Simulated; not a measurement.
# HfTe3: the cost of one run

Method: DFT PBE, scalar-relativistic, plane waves, PAW.

### Step 1. The system as given

Symmetry: Im-3m, No. 229, cubic system. Conventional cell: a = 6.732 Å, b = 6.732 Å, c = 6.732 Å, α = 90.00°, β = 90.00°, γ = 90.00°. Around Hf (site symmetry m-3m) lie 6 Te at 3.37 Å. Te (site symmetry 4/mmm) is surrounded by 2 Hf at 3.37 Å and 4 Te at 3.37 Å.

As a file:

```cif
data_structure
_symmetry_space_group_name_H-M 'Im-3m'
_symmetry_Int_Tables_number 229
_cell_length_a 6.7320
_cell_length_b 6.7320
_cell_length_c 6.7320
_cell_angle_alpha 90.000
_cell_angle_beta 90.000
_cell_angle_gamma 90.000
_cell_volume 305.09
loop_
_atom_site_label
_atom_site_type_symbol
_atom_site_symmetry_multiplicity
_atom_site_Wyckoff_symbol
_atom_site_fract_x
_atom_site_fract_y
_atom_site_fract_z
_atom_site_occupancy
Hf1 Hf 2 a 0.00000 0.00000 0.00000 1
Te1 Te 6 b 0.50000 0.00000 0.00000 1
```

A structure generator made this guess: random cell by space group and Wyckoff sites (Im-3m, No. 229). Lengths come from tabulated atomic sizes and are only a guess.

### Step 2. Probe: one point on a coarse mesh

Contents of input.yaml:

```yaml
crystal:
  lattice:
    - [-3.36600321, 3.36600321, 3.36600321]
    - [3.36600321, -3.36600321, 3.36600321]
    - [3.36600321, 3.36600321, -3.36600321]
  atoms:
    - { symbol: Hf, position: [0.0, 0.0, 0.0] }
    - { symbol: Te, position: [0.0, 0.5, 0.5] }
    - { symbol: Te, position: [0.5, 0.0, 0.5] }
    - { symbol: Te, position: [0.5, 0.5, 0.0] }
basis:
  ecutwfc: 420
kpoints:
  mp_grid: { grid: [4, 4, 4] }
hamiltonian:
  xc: pbe
scf:
  occupations: { method: gaussian, width: 0.1 }
  lower_state_search: "off"
output:
  forces: true
  stress: true
  eigenvalues: true
```

On the command line:

```bash
$ dft run input.yaml --threads 1 --pin off --max-ram 2560MiB --backend cpu --events-out ev --progress --plain --runs-dir out
```

Q: Estimate wall time and peak memory on 1 thread of Intel Xeon 6975P-C (Granite Rapids), shared host.

About 1.9 s, with a peak of 0.46 GiB.
